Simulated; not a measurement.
# Si2SnGe: optical response, part 3 of 4

The task, for Si2SnGe: find the equilibrium cell, tighten the relaxation for response calculations, get the dielectric function and estimate band transport.

DFT PBEsol, scalar-relativistic, plane waves, PAW. This is a trial structure built by rule; it need not be a known or stable form of this composition.

**5. Relaxing to 0.001 eV/Å, with the smearing for a metal**

Response functions are second derivatives at a minimum, so forces and stress are first brought close to zero on the mesh and occupations that the response runs use.

input.yaml

```yaml
crystal:
  lattice:
    - [2.0401501431, 1.1778812343, 6.6861461974]
    - [-2.0401501431, 1.1778812343, 6.6861461974]
    - [0.0, -2.3557624686, 6.6861461974]
  atoms:
    - { symbol: Si, position: [0.005208115, 0.005208115, 0.005208115] }
    - { symbol: Si, position: [0.4953096986, 0.4953096986, 0.4953096986] }
    - { symbol: Sn, position: [0.6246221127, 0.6246221127, 0.6246221127] }
    - { symbol: Ge, position: [0.1248600737, 0.1248600737, 0.1248600737] }
basis:
  ecutwfc: 420
kpoints:
  mp_grid: { grid: [12, 12, 12] }
hamiltonian:
  xc: pbesol
scf:
  occupations: { method: fermi_dirac, width: 0.15 }
output:
  forces: true
  stress: true
  eigenvalues: true
relax:
  adjacent_minimum: "off"
  f_tol: 0.001
  max_steps: 60
  cell: { stress_tol: 0.01 }
```

On the command line:

```
$ dft run input.yaml --threads 2 --pin off --max-ram 6144MiB --backend cpu --events-out ev --progress --plain --runs-dir out
```

What it wrote:

```text
Warning: RAYON_NUM_THREADS=2 ignored (pool sized by the plan → 2); use --threads N
basis.fft_grid_basis auto: the FFT boxes are laid along the combinations [[1, 0, -1], [0, 1, -1], [0, 0, 1]] of the cell's own vectors, 4.080, 4.080 and 7.089 Å long. The dense box has 30×30×48 points. Along the cell's own vectors, as sized, it would have 48×48×48, 2.56 times as many. Of the 6 symmetry operations that the crystal satisfies within crystal.symmetry.tolerance (time reversal apart; of a slab, those that keep its plane) the dense box along the cell's own vectors carries 6, and the one as laid loses 4 of those. basis.fft_grid_basis: typed keeps the cell's own vectors: state it where this run's energies or levels are differenced outside the engine with another run's, or held beside a run that keeps those vectors.
band count auto-derived: 23 (N_el = 36.0; filled up to band 18; 22 by the electrons, moments and atoms)
Engine: dft, aarch64-unknown-linux-gnu
Pseudopotentials: kind: paw
Pseudopotential: Si, paw, valence charge 4, recommended cutoff 420 eV (normal), Si.paw
Pseudopotential: Sn, paw, valence charge 14, recommended cutoff 420 eV (normal), Sn.paw
Pseudopotential: Ge, paw, valence charge 14, recommended cutoff 420 eV (normal), Ge.paw
Functional definition: PBEsol
  exchange = pbesol_x
  correlation = pbesol_c
Crystal: 4 atoms, lattice volume = 96.403 Å³
Basis set: ecut = 420 eV, 1901 PW (Γ), FFT grids on a1−a3, a2−a3, a3, exchange–correlation on 60×60×96 points (8 copies of the dense FFT grid, shifted against one another)
Bands: 23, of which v1, the nominal top of the filled ones, is band 18 counted from 1 (17 counted from 0)
Symmetry: 6 space group operations
Space group: R3m (ITA 160), of the structure as read, at distance tolerance 4.6e-5 Å
k-points: 189 of 1728 (time reversal used)
Non-local potential: Si, projectors of the file, l = 0: 2, l = 1: 2, l = 2: 2
Non-local potential: Sn, projectors of the file, l = 0: 2, l = 1: 2, l = 2: 2, l = 3: 2
Non-local potential: Ge, projectors of the file, l = 0: 2, l = 1: 2, l = 2: 3, l = 3: 1
PAW form: soft (Blöchl's): semilocal exchange-correlation on the pseudo side does not see the compensation charge
PAW frozen core: Si, regenerated for the run's functional, and the local potential with it (the file was generated under x = pbe(κ = 0.804, μ = 0.2195149727645171), c = pbe(β = 0.06672455060314922))
PAW frozen core: Sn, regenerated for the run's functional, and the local potential with it (the file was generated under x = pbe(κ = 0.804, μ = 0.2195149727645171), c = pbe(β = 0.06672455060314922))
PAW frozen core: Ge, regenerated for the run's functional, and the local potential with it (the file was generated under x = pbe(κ = 0.804, μ = 0.2195149727645171), c = pbe(β = 0.06672455060314922))
PAW one-centre angular grid: Si, 110 points (default); XC on 64 Gauss nodes
PAW one-centre angular grid: Sn, 590 points (default); XC on 64 Gauss nodes
PAW one-centre angular grid: Ge, 590 points (default); XC on 64 Gauss nodes
Initial density: superposition of atomic densities (neutral atoms: chi_scale 0, normalization atom), corrected by the library's trained network
Initial wavefunctions: pseudopotential atomic-orbital guess
Functional: x = pbesol(κ = 0.804, μ = 0.12345679012345678), c = pbesol(β = 0.046)
SCF iter   1: F=—  HF=-11445.766048 eV  |F-HF|=—  |Δ(HF+E_count)|=         —  Δρ=3.44e-3  dr2=2.46e-2  ethr=1.77e-3  ⟨swp⟩=6.2  Hψ=22056  notcnv=0
preconditioner: auto → Kerker (q_TF=auto, 2.315 Å⁻¹)  [metal: Δε(μ)=0.086 eV  Ē_g=7.948 eV  σ=0.150 eV  W_gap=0.14  n_scr=22 (ndim 8)  ℏωp=15.1 eV  f_vac=0.007  D(μ)=0.21/eV (n_scr^D=0)]
SCF iter   2: F=—  HF=-11445.761141 eV  |F-HF|=—  |Δ(HF+E_count)|=   4.91e-3  Δρ=2.25e-3  dr2=1.18e-2  ethr=6.83e-5  ⟨swp⟩=1.0  Hψ=5859  notcnv=0
SCF iter   3: F=—  HF=-11445.758755 eV  |F-HF|=—  |Δ(HF+E_count)|=   2.39e-3  Δρ=1.07e-3  dr2=1.00e-3  ethr=3.28e-5  ⟨swp⟩=3.0  Hψ=7909  notcnv=0
SCF iter   4: F=—  HF=-11445.758403 eV  |F-HF|=—  |Δ(HF+E_count)|=   3.52e-4  Δρ=3.83e-4  dr2=4.22e-4  ethr=2.78e-6  ⟨swp⟩=2.0  Hψ=6237  notcnv=0
SCF iter   5: F=—  HF=-11445.758413 eV  |F-HF|=—  |Δ(HF+E_count)|=   1.02e-5  Δρ=2.03e-4  dr2=8.15e-5  ethr=1.17e-6  ⟨swp⟩=2.4  Hψ=7520  notcnv=0
SCF iter   6: F=—  HF=-11445.758417 eV  |F-HF|=—  |Δ(HF+E_count)|=   4.43e-6  Δρ=1.49e-4  dr2=2.00e-5  ethr=2.26e-7  ⟨swp⟩=2.0  Hψ=7692  notcnv=0
SCF iter   7: F=—  HF=-11445.758410 eV  |F-HF|=—  |Δ(HF+E_count)|=   7.08e-6  Δρ=4.91e-5  dr2=3.13e-6  ethr=5.56e-8  ⟨swp⟩=2.0  Hψ=7585  notcnv=0
SCF iter   8: F=—  HF=-11445.758410 eV  |F-HF|=—  |Δ(HF+E_count)|=   2.06e-7  Δρ=1.56e-5  dr2=3.25e-7  ethr=8.69e-9  ⟨swp⟩=2.0  Hψ=7755  notcnv=0
SCF iter   9: F=-11445.758410 eV  HF=-11445.758410 eV  |F-HF|=3.00e-8  |Δ(HF+E_count)|=   3.87e-8  Δρ=6.05e-6  dr2=4.17e-8  ethr=2.78e-10  ⟨swp⟩=6.3  Hψ=18906  notcnv=0
SCF 1 converged in 9 iterations: F = -11445.758410 eV  dr2 = 4.17e-8
relax step   1: F+E_penalty+E_count = -11445.75840989 eV  Δ(F+E_penalty+E_count) = +0.000e0 eV  max|allowed force component| = 3.031e-2 eV/Å  Δτ_max = 0.0000 Å  P = +0.008 GPa  Ω = 96.403 Å³  (9 SCF iters, dr2 threshold 1.00e-7 eV, accepted)
Crystal: 4 atoms, lattice volume = 96.420 Å³
Initial density: handed on by an earlier stage of this run
Initial wavefunctions: those handed on with the density
iter 1 solved again at ethr=2.01e-7 eV; its pass at ethr=3.10e-3 eV (dr2=7.25e-5 eV) is discarded
SCF iter   1: F=—  HF=-11445.758500 eV  |F-HF|=—  |Δ(HF+E_count)|=         —  Δρ=2.47e-4  dr2=7.47e-5  ethr=2.01e-7  ⟨swp⟩=3.0  Hψ=22976  notcnv=0
preconditioner: auto → Kerker (q_TF=auto, 2.315 Å⁻¹)  [metal: Δε(μ)=0.040 eV  Ē_g=7.952 eV  σ=0.150 eV  W_gap=0.07  n_scr=22 (ndim 8)  ℏωp=15.1 eV  f_vac=0.003  D(μ)=0.23/eV (n_scr^D=0)]
SCF iter   2: F=—  HF=-11445.758497 eV  |F-HF|=—  |Δ(HF+E_count)|=   3.63e-6  Δρ=1.52e-4  dr2=4.39e-5  ethr=2.01e-7  ⟨swp⟩=1.0  Hψ=4347  notcnv=0
SCF iter   3: F=—  HF=-11445.758487 eV  |F-HF|=—  |Δ(HF+E_count)|=   9.78e-6  Δρ=3.50e-5  dr2=4.99e-6  ethr=1.22e-7  ⟨swp⟩=2.0  Hψ=5061  notcnv=0
SCF iter   4: F=—  HF=-11445.758486 eV  |F-HF|=—  |Δ(HF+E_count)|=   8.71e-7  Δρ=1.07e-5  dr2=4.10e-7  ethr=1.39e-8  ⟨swp⟩=2.0  Hψ=5272  notcnv=0
SCF iter   5: F=-11445.758486 eV  HF=-11445.758486 eV  |F-HF|=3.77e-8  |Δ(HF+E_count)|=   3.31e-8  Δρ=5.16e-6  dr2=3.57e-8  ethr=1.59e-10  ⟨swp⟩=4.1  Hψ=18896  notcnv=0
SCF 2 converged in 5 iterations: F = -11445.758486 eV  dr2 = 3.57e-8
relax step   2: F+E_penalty+E_count = -11445.75848586 eV  Δ(F+E_penalty+E_count) = -7.596e-5 eV  max|allowed force component| = 1.979e-2 eV/Å  Δτ_max = 0.0043 Å  P = -0.032 GPa  Ω = 96.420 Å³  energy of the carried Pulay correction = -3.028e-6 eV  (5 SCF iters, dr2 threshold 5.74e-8 eV, accepted)
Crystal: 4 atoms, lattice volume = 96.396 Å³
iter 1 solved again at ethr=2.44e-8 eV; its pass at ethr=3.10e-3 eV (dr2=8.78e-6 eV) is discarded
SCF iter   1: F=—  HF=-11445.758526 eV  |F-HF|=—  |Δ(HF+E_count)|=         —  Δρ=8.94e-5  dr2=9.12e-6  ethr=2.44e-8  ⟨swp⟩=3.3  Hψ=23737  notcnv=0
preconditioner: auto → Kerker (q_TF=auto, 2.315 Å⁻¹)  [metal: Δε(μ)=0.040 eV  Ē_g=7.954 eV  σ=0.150 eV  W_gap=0.07  n_scr=22 (ndim 8)  ℏωp=15.1 eV  f_vac=0.003  D(μ)=0.23/eV (n_scr^D=0)]
SCF iter   2: F=—  HF=-11445.758533 eV  |F-HF|=—  |Δ(HF+E_count)|=   6.21e-6  Δρ=5.51e-5  dr2=5.19e-6  ethr=2.44e-8  ⟨swp⟩=1.0  Hψ=4347  notcnv=0
SCF iter   3: F=—  HF=-11445.758531 eV  |F-HF|=—  |Δ(HF+E_count)|=   1.42e-6  Δρ=1.17e-5  dr2=5.98e-7  ethr=1.44e-8  ⟨swp⟩=2.0  Hψ=5071  notcnv=0
SCF iter   4: F=—  HF=-11445.758531 eV  |F-HF|=—  |Δ(HF+E_count)|=   7.14e-8  Δρ=7.38e-6  dr2=1.23e-7  ethr=1.66e-9  ⟨swp⟩=2.1  Hψ=7712  notcnv=0
SCF iter   5: F=-11445.758531 eV  HF=-11445.758531 eV  |F-HF|=7.54e-9  |Δ(HF+E_count)|=   5.23e-8  Δρ=2.52e-6  dr2=1.43e-8  ethr=6.80e-11  ⟨swp⟩=3.6  Hψ=18013  notcnv=0
SCF 3 converged in 5 iterations: F = -11445.758531 eV  dr2 = 1.43e-8
relax step   3: F+E_penalty+E_count = -11445.75853109 eV  Δ(F+E_penalty+E_count) = -4.523e-5 eV  max|allowed force component| = 9.501e-4 eV/Å  Δτ_max = 0.0015 Å  P = -0.006 GPa  Ω = 96.396 Å³  energy of the carried Pulay correction = +1.239e-6 eV  (5 SCF iters, dr2 threshold 2.45e-8 eV, accepted)
Initial wavefunctions: pseudopotential atomic-orbital guess (no wavefunctions were taken with the density)
iter 1 solved again at ethr=4.56e-7 eV; its pass at ethr=3.10e-3 eV (dr2=1.64e-4 eV) is discarded
SCF iter   1: F=—  HF=-11445.758524 eV  |F-HF|=—  |Δ(HF+E_count)|=         —  Δρ=3.11e-6  dr2=1.50e-8  ethr=4.56e-7  ⟨swp⟩=3.2  Hψ=32689  notcnv=0
eigensolver tolerance schedule: the retry pair's looser diagonalisation over-reported the residual by 10947.18 of it (diagonalisation noise at an unbounded share of the residual, at the tolerance the schedule requests for it); recorded, not acted on — ethr = c·dr2/N_el stays at c = 1.0e-1
SCF iter   2: F=—  HF=-11445.758531 eV  |F-HF|=—  |Δ(HF+E_count)|=   6.94e-6  Δρ=1.96e-6  dr2=9.88e-9  ethr=4.16e-11  ⟨swp⟩=4.0  Hψ=11684  notcnv=0
SCF iter   3: F=—  HF=-11445.758531 eV  |F-HF|=—  |Δ(HF+E_count)|=  3.18e-10  Δρ=1.35e-6  dr2=6.46e-9  ethr=2.75e-11  ⟨swp⟩=1.0  Hψ=4347  notcnv=0
SCF iter   4: F=—  HF=-11445.758531 eV  |F-HF|=—  |Δ(HF+E_count)|=  2.36e-11  Δρ=8.18e-7  dr2=1.16e-9  ethr=1.79e-11  ⟨swp⟩=2.0  Hψ=5599  notcnv=0
SCF iter   5: F=—  HF=-11445.758531 eV  |F-HF|=—  |Δ(HF+E_count)|=  1.75e-10  Δρ=5.17e-7  dr2=4.54e-10  ethr=3.22e-12  ⟨swp⟩=2.0  Hψ=5292  notcnv=0
SCF iter   6: F=—  HF=-11445.758531 eV  |F-HF|=—  |Δ(HF+E_count)|=  1.07e-10  Δρ=1.06e-7  dr2=1.82e-11  ethr=1.26e-12  ⟨swp⟩=2.8  Hψ=7435  notcnv=0
SCF iter   7: F=-11445.758531 eV  HF=-11445.758531 eV  |F-HF|=0.00e0  |Δ(HF+E_count)|=  7.28e-12  Δρ=2.88e-8  dr2=1.37e-12  ethr=1.00e-12  ⟨swp⟩=5.0  Hψ=19928  notcnv=0
SCF 4 converged in 7 iterations: F = -11445.758531 eV  dr2 = 1.37e-12
relax step   4: F+E_penalty+E_count = -11445.75853116 eV  Δ(F+E_penalty+E_count) = -7.002e-8 eV  max|allowed force component| = 9.732e-4 eV/Å  Δτ_max = 0.0000 Å  P = -0.006 GPa  Ω = 96.396 Å³  stress off target by 7.23e-3 GPa  SCF on the basis re-selected at this cell (its energy is not comparable with the rows above)  (7 SCF iters)
basis re-selected at this cell: Δ(F+E_penalty+E_count) = -7.002e-8 eV, ΔP = -0.000 GPa vs the last step (what re-selecting the basis moved, of the pressure what is left beyond the Pulay correction that the steps carried, after the strain that the cell walked since its last selection, with what the two solves' SCF thresholds leave and, on support functions, any second-order correction that the steps lacked; it is no measure of the basis error at this ecutwfc). This SCF's stress stands 7.23e-3 GPa from its target on what of the cell is left free (relax.cell.stress_tol is 1.00e-2 GPa) and its largest allowed force component is 9.73e-4 eV/Å (relax.f_tol is 1.00e-3 eV/Å): within both
SCF converged after 7 iterations
Free energy (F): -11445.758531 eV
Harris-Foulkes:  -11445.758531 eV  (|F-HF|=0.00e0)
Internal energy: -11445.737696 eV  (E = F + TS)
E sigma→0 (E₀):  -11445.748113 eV
Entropy (-TS):   -0.020835 eV (-5.209 meV/atom)
Fermi energy:    7.510938 eV
--- Per-component energies (eV) ---
  E_band       = -275.565985
  E_kinetic    = 378.809804
  E_local      = -3865.766812  (includes V_loc(G=0)·N_el)
  E_nonlocal   = 442.235242
  E_hartree    = 1850.191982
  E_xc         = -562.295729
  E_vxc        = -253.915283  (∫ρ·V_xc dr)
  E_paw        = -7044.593727  (= ΣΔE_a)
  E_vpaw       = -677.313155  (= ΣTr[D̂ρ^β])
  E_aug_tail   = 0.000297  (compensation charges beyond the density's cutoff)
  E_ewald      = -2645.584651
  E_core_change = 1.265897  (= ΣΔE_core)
  E_smearing   = -0.020835  (= −TS)
  E_closure    = 0.000000  (closes the sum)
  Σ components = -11445.758531   (vs F -11445.758531, Δ=0.00e0)
--- Forces (eV/Å), atoms counted from 1 ---
  atom   1  Si     0.00000000    -0.00000000    -0.00051380
  atom   2  Si     0.00000000    -0.00000000    -0.00097326
  atom   3  Sn     0.00000000     0.00000000     0.00078732
  atom   4  Ge    -0.00000000    -0.00000000     0.00069946
  max |Σ_I F_I| component: 2.80e-7 eV/Å
--- Stress (GPa, compression-positive) ---
       -0.007235       0.000000       0.000000
        0.000000      -0.007235       0.000000
        0.000000       0.000000      -0.003193
  P = ⅓ Tr σ = -0.0059 GPa (-0.059 kbar)
--- Band table (eV; the first three rows and the last of 189) ---
  k-point 0: bands = ["-17.2582", "-17.2554", "-17.2554", "-17.2334", "-17.2334", "-13.8453", "-13.8453", "-13.8448", "-13.7855", "-13.7855", "-4.5349", "-2.3844", "0.3578", "5.9207", "5.9207", "7.2315", "7.4007", "7.5164", "7.5164", "8.8686", "9.6428", "9.6428", "9.7416"]
  k-point 1: bands = ["-17.2581", "-17.2555", "-17.2551", "-17.2335", "-17.2333", "-13.8474", "-13.8438", "-13.8422", "-13.7861", "-13.7851", "-4.4609", "-2.3188", "0.3935", "5.1846", "5.8089", "6.5879", "7.0828", "7.2462", "8.1190", "9.3006", "9.5873", "9.9795", "10.1803"]
  k-point 2: bands = ["-17.2578", "-17.2554", "-17.2542", "-17.2338", "-17.2332", "-13.8505", "-13.8401", "-13.8379", "-13.7877", "-13.7838", "-4.2409", "-2.1267", "0.4699", "4.1082", "5.2783", "5.5442", "6.6006", "6.7209", "8.7187", "9.5081", "9.7018", "10.6802", "10.6987"]
  k-point 188: bands = ["-17.2582", "-17.2554", "-17.2554", "-17.2334", "-17.2334", "-13.8453", "-13.8453", "-13.8446", "-13.7855", "-13.7855", "-4.0775", "-3.4516", "2.9773", "3.2966", "6.1174", "6.1174", "6.9731", "6.9731", "7.6825", "9.1288", "10.3998", "10.3998", "10.9698"]
--- Relaxed structure (3 steps of the walk, 3 accepted, 1 SCFs on fresh bases) ---
  F+E_penalty+E_count = -11445.75853116 eV   max|allowed force component| = 9.732e-4 eV/Å   (the final SCF, on the basis selected at the relaxed cell)
  cell:  # Å, volume = 96.3962 Å³
    - [2.039827830630368, 1.177695147114933, 6.687783134411708]
    - [-2.039827830630368, 1.177695147114933, 6.687783134411708]
    - [-1.0672632352020238e-35, -2.355390294229866, 6.687783134411708]
  atoms:
    - { symbol: Si, position: [0.005341683313719143, 0.005341683313719143, 0.005341683313719143] }
    - { symbol: Si, position: [0.4952187246558276, 0.4952187246558276, 0.4952187246558276] }
    - { symbol: Sn, position: [0.6244826024934123, 0.6244826024934123, 0.6244826024934123] }
    - { symbol: Ge, position: [0.12495698953704087, 0.12495698953704087, 0.12495698953704087] }
```

Run time: 96 s. Hardware: 2 threads of Arm Neoverse V2, shared host; peak memory 0.65 GiB.

Step by step:

| step | energy from step 1 (eV/cell) | largest force component (eV/Å) | pressure (GPa) | volume (Å³) |
| --- | --- | --- | --- | --- |
| 1 | 0.0000 | 0.0303 | 0.01 | 96.40 |
| 2 | -0.0001 | 0.0198 | -0.03 | 96.42 |
| 3 | -0.0001 | 0.0009 | -0.01 | 96.40 |
| 4 | -0.0001 | 0.0010 | -0.01 | 96.40 |

Step 1 is the start. Step 4 repeats the geometry before it on a plane-wave basis chosen anew for that cell, so its energy need not be comparable with the rows above.

Lengths and angles in the start's conventional setting:

|  | before | after | change |
| --- | --- | --- | --- |
| a (Å) | 4.080 | 4.080 | 0.0 % |
| b (Å) | 4.080 | 4.080 | 0.0 % |
| c (Å) | 20.058 | 20.063 | 0.0 % |
| volume (Å³/atom) | 24.10 | 24.10 | 0.0 % |
| shortest distance (Å) | 2.400 | 2.400 | 0.0 % |
| space group (0.01 Å) | R3m | R3m | same |

Forces and stress were held to the start's 6 operations: a distortion of lower symmetry was not tested.

**6. Optical spectrum**

input.yaml

```yaml
crystal:
  lattice:
    - [2.0398278306, 1.1776951471, 6.6877831344]
    - [-2.0398278306, 1.1776951471, 6.6877831344]
    - [0.0, -2.3553902942, 6.6877831344]
  atoms:
    - { symbol: Si, position: [0.0053416833, 0.0053416833, 0.0053416833] }
    - { symbol: Si, position: [0.4952187247, 0.4952187247, 0.4952187247] }
    - { symbol: Sn, position: [0.6244826025, 0.6244826025, 0.6244826025] }
    - { symbol: Ge, position: [0.1249569895, 0.1249569895, 0.1249569895] }
basis:
  ecutwfc: 420
kpoints:
  mp_grid: { grid: [12, 12, 12] }
hamiltonian:
  xc: pbesol
scf:
  occupations: { method: fermi_dirac, width: 0.15 }
  n_extra_bands: 16
output:
  eigenvalues: true
  optics: { e_range: [0, 14], sigma: 0.1, nscf_kmesh: { grid: [18, 18, 18] } }
checkpoint:
  read: start.run
  write: ck
  compress: false
  write_wavefunctions: false
  write_every: 100000
```

On the command line:

```
$ dft run input.yaml --threads 2 --pin off --max-ram 6144MiB --backend cpu --events-out ev --progress --plain --runs-dir out
```

What it wrote:

```text
Warning: checkpoint.read: basis.xc_grid differs: saved 2, current 1 (points along each axis for each point of the dense box; where the key is left out runs that use forces, runs that use the stress, dielectric runs by a finite field, finite-displacement phonons, runs of phonons.displacement_patterns under a GGA or a meta-GGA, phonons by method: dfpt, dielectric runs by the response, runs on support functions, runs on PAW files under a meta-GGA or a hybrid on one, runs at kind: all_electron or under a hybrid on a GGA, runs under a text's formulas of a gradient, and runs on PAW files that evaluate rPW86 or Becke's exchange or LYP's correlation can take a finer level, which can go by the root key accuracy; a number is taken as typed: the saved number, typed, holds this deck to the state's level, where the deck is accepted there); the SCF iterates at this deck's level from the saved density; a trajectory continued from that state goes on on another energy surface; basis.xc_grid: 2, typed and accepted, keeps it on the saved one
Warning: RAYON_NUM_THREADS=2 ignored (pool sized by the plan → 2); use --threads N
basis.fft_grid_basis auto: the FFT boxes are laid along the combinations [[1, 0, -1], [0, 1, -1], [0, 0, 1]] of the cell's own vectors, 4.080, 4.080 and 7.090 Å long. The dense box has 30×30×48 points. Along the cell's own vectors, as sized, it would have 48×48×48, 2.56 times as many. Of the 6 symmetry operations that the crystal satisfies within crystal.symmetry.tolerance (time reversal apart; of a slab, those that keep its plane) the dense box along the cell's own vectors carries 6, and the one as laid loses 4 of those. basis.fft_grid_basis: typed keeps the cell's own vectors: state it where this run's energies or levels are differenced outside the engine with another run's, or held beside a run that keeps those vectors.
scf.n_extra_bands = 16 over 18 filled bands (N_el = 36.0): the run solves 34 bands
[... 8 set-up lines as earlier in the session ...]
Crystal: 4 atoms, lattice volume = 96.396 Å³
Basis set: ecut = 420 eV, 1901 PW (Γ), FFT grids on a1−a3, a2−a3, a3
Bands: 34, of which v1, the nominal top of the filled ones, is band 18 counted from 1 (17 counted from 0)
[... 2 set-up lines as earlier in the session ...]
k-points: 189 of 1728 (time reversal used)
[... 10 set-up lines as earlier in the session ...]
Initial density: read from a saved state, or passed on in memory by an earlier SCF of this step, an earlier step, the calling program or the single point that the run made first
[... 2 set-up lines as earlier in the session ...]
iter 1 solved again at ethr=1.46e-6 eV; its pass at ethr=3.10e-3 eV (dr2=5.27e-4 eV) is discarded
SCF iter   1: F=—  HF=-11445.758546 eV  |F-HF|=—  |Δ(HF+E_count)|=         —  Δρ=4.54e-6  dr2=2.06e-8  ethr=1.46e-6  ⟨swp⟩=2.6  Hψ=48701  notcnv=0
eigensolver tolerance schedule: the retry pair's looser diagonalisation over-reported the residual by 25530.98 of it (diagonalisation noise at an unbounded share of the residual, at the tolerance the schedule requests for it); recorded, not acted on — ethr = c·dr2/N_el stays at c = 1.0e-1
preconditioner: auto → Kerker (q_TF=auto, 2.315 Å⁻¹)  [metal: Δε(μ)=0.040 eV  Ē_g=12.024 eV  σ=0.150 eV  W_gap=0.07  n_scr=22 (ndim 8)  ℏωp=15.1 eV  f_vac=0.003  D(μ)=0.23/eV (n_scr^D=0)]
SCF iter   2: F=—  HF=-11445.758546 eV  |F-HF|=—  |Δ(HF+E_count)|=   8.75e-7  Δρ=2.08e-6  dr2=3.72e-9  ethr=5.74e-11  ⟨swp⟩=4.5  Hψ=14610  notcnv=0
SCF iter   3: F=—  HF=-11445.758546 eV  |F-HF|=—  |Δ(HF+E_count)|=  8.37e-10  Δρ=1.39e-6  dr2=1.77e-9  ethr=1.03e-11  ⟨swp⟩=1.1  Hψ=6633  notcnv=0
SCF iter   4: F=—  HF=-11445.758546 eV  |F-HF|=—  |Δ(HF+E_count)|=  3.13e-10  Δρ=8.66e-7  dr2=6.92e-10  ethr=4.91e-12  ⟨swp⟩=1.0  Hψ=6423  notcnv=0
SCF iter   5: F=—  HF=-11445.758546 eV  |F-HF|=—  |Δ(HF+E_count)|=  2.00e-10  Δρ=1.85e-7  dr2=3.73e-11  ethr=1.92e-12  ⟨swp⟩=2.7  Hψ=9841  notcnv=0
SCF iter   6: F=—  HF=-11445.758546 eV  |F-HF|=—  |Δ(HF+E_count)|=  7.28e-12  Δρ=1.23e-7  dr2=1.50e-11  ethr=1.00e-12  ⟨swp⟩=5.2  Hψ=17636  notcnv=0
SCF iter   7: F=-11445.758546 eV  HF=-11445.758546 eV  |F-HF|=3.64e-12  |Δ(HF+E_count)|=  7.28e-12  Δρ=4.05e-8  dr2=1.84e-12  ethr=1.00e-12  ⟨swp⟩=2.0  Hψ=10585  notcnv=0
SCF 1 converged in 7 iterations: F = -11445.758546 eV  dr2 = 1.84e-12
NSCF: frozen V_eff on 580 k-points
Optics k sum: 0 of 580 k-points
[...]
```

Run time: 23 min. Hardware: 2 threads of Arm Neoverse V2, shared host.

It was stopped at the time limit.

(Continued in part 4 of 4.)
